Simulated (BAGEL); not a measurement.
# KLi (Lithium Potassium) at HF/6-31G(d) (density fitting with qzvpp-jkfit, spherical functions)

Aim: the energy change on altering one bond length of KLi (Lithium Potassium) at HF/6-31G* (density fitting with qzvpp-jkfit, spherical functions), from 2 runs. 

The results are computed with BAGEL 1.2.2.

16 further runs of the same task are left out: 16 set aside as unsound or not needed. Runs told in other sessions of the task aren't counted.

### Step 1. The molecule

The species is KLi (2 atoms), meant as a singlet with charge 0. SMILES: `[Li][K]`. The bond length is the measured one.

Bond lengths: Li1–K2 3.270 Å.

### Step 2. A single-point energy at HF/6-31G(d) (density fitting with qzvpp-jkfit, spherical functions)

File input.json:

```json
{ "bagel": [

{
  "title": "molecule",
  "basis": "6-31gs.json",
  "df_basis": "qzvpp-jkfit",
  "angstrom": "true",
  "geometry": [
    { "atom": "Li", "xyz": [    0.000000,    0.000000,    0.000000 ] },
    { "atom": "K", "xyz": [    0.000000,    0.000000,    3.270000 ] }
  ]
},
{ "title": "hf" },
{ "title": "print", "file": "orbitals.molden", "orbitals": "true" }

]}
```

The basis set 6-31G* is read from a file made from the Basis Set Exchange's data (not shown).

Run with:

```bash
$ BAGEL_NUM_THREADS=1 BAGEL input.json > input.out
```

What it wrote:

```text
* using 1 threads per process

  ===============================================================
  ===============================================================

  *** Geometry ***

  { "atom" : "Li", "xyz" : [      0.000000,      0.000000,      0.000000 ] },
  { "atom" : "K", "xyz" : [      0.000000,      0.000000,      6.179404 ] },

  Number of auxiliary basis functions:      211

  Since a DF basis is specified, we compute 2- and 3-index integrals:
    o Being stored without compression. Storage requirement is 0.004 GB

  Number of basis functions:       46
  Number of electrons      :       22

    * METHOD: MOLECULE                             0.08

  *** RHF ***

  === Nuclear Repulsion ===
     9.2241899108

      * DIIS with orbital gradients will be used.

  === RHF iteration (6-31gs.json) ===
      0       -606.54402930          0.00268787           0.01
      1       -606.54796849          0.00080229           0.01
      2       -606.54840300          0.00027840           0.01
      3       -606.54848116          0.00002804           0.01
      4       -606.54848202          0.00000447           0.01
      5       -606.54848204          0.00000065           0.01
      6       -606.54848204          0.00000018           0.01
      7       -606.54848204          0.00000006           0.01
      8       -606.54848204          0.00000001           0.01
      9       -606.54848204          0.00000000           0.01
    * SCF iteration converged.

    * Permanent dipole moment:
           (   -0.000000,     0.000000,    -1.554095) a.u.

    * METHOD: HF                                   0.15

    * METHOD: PRINT                                0.01

  ===============================================================
```

Run time: 0.36 s. Hardware: 1 thread of Arm Neoverse N1, shared host.

### Step 3. The distorted shape

File hf.json:

```json
{ "bagel" : [

{
  "title" : "molecule",
  "basis" : "6-31gs.json",
  "df_basis" : "qzvpp-jkfit",
  "angstrom" : true,
  "geometry" : [
    { "atom" : "Li", "xyz" : [    0.000000,    0.000000,   -0.981000 ] },
    { "atom" : "K", "xyz" : [    0.000000,    0.000000,    3.270000 ] }
  ]
},
{ "title" : "hf" },
{ "title" : "print", "file" : "orbitals.molden", "orbitals" : true }

]}
```

The basis set 6-31G* is read from a file made from the Basis Set Exchange's data (not shown).

Run with:

```bash
$ BAGEL_NUM_THREADS=1 BAGEL hf.json > hf.out
```

What it wrote:

```text
* using 1 threads per process

  ===============================================================
  ===============================================================

  *** Geometry ***

  { "atom" : "Li", "xyz" : [      0.000000,      0.000000,     -1.853821 ] },
  { "atom" : "K", "xyz" : [      0.000000,      0.000000,      6.179404 ] },

  Number of auxiliary basis functions:      211

  Since a DF basis is specified, we compute 2- and 3-index integrals:
    o Being stored without compression. Storage requirement is 0.004 GB

  Number of basis functions:       46
  Number of electrons      :       22

    * METHOD: MOLECULE                             0.07

  *** RHF ***

  === Nuclear Repulsion ===
     7.0955307006

      * DIIS with orbital gradients will be used.

  === RHF iteration (6-31gs.json) ===
      0       -606.53957249          0.00217045           0.01
      1       -606.54305556          0.00060802           0.01
      2       -606.54341319          0.00019043           0.01
      3       -606.54346738          0.00002484           0.01
      4       -606.54346867          0.00000556           0.01
      5       -606.54346872          0.00000066           0.01
      6       -606.54346872          0.00000016           0.01
      7       -606.54346872          0.00000003           0.01
      8       -606.54346872          0.00000001           0.01
    * SCF iteration converged.

    * Permanent dipole moment:
           (   -0.000000,    -0.000000,    -1.902967) a.u.

    * METHOD: HF                                   0.15

    * METHOD: PRINT                                0.01

  ===============================================================
```

Run time: 0.36 s. Hardware: 1 thread of Arm Neoverse N1, shared host.

### Step 4. Summary of results

Level: HF/6-31G* (density fitting with qzvpp-jkfit, spherical functions).

| quantity | value |
| --- | --- |
| first shape: total energy | -606.54848 Eh |
| first shape: dipole moment | 3.95 D |
| first shape: HOMO energy | -4.17 eV |
| first shape: LUMO energy | 0.06 eV |
| first shape: HOMO–LUMO gap | 4.23 eV |
| distorted shape: total energy | -606.54347 Eh |
| distorted shape: dipole moment | 4.84 D |
| distorted shape: HOMO energy | -3.81 eV |
| distorted shape: LUMO energy | -0.17 eV |
| distorted shape: HOMO–LUMO gap | 3.64 eV |
| energy change with the Li1–K2 bond stretched from 3.270 to 4.251 Å | 0.136 eV |

What this shows: With the Li1–K2 bond stretched from 3.270 to 4.251 Å the energy rises by 0.14 eV (3.1 kcal/mol). The first shape isn't relaxed at this level, so the change isn't measured from a minimum.
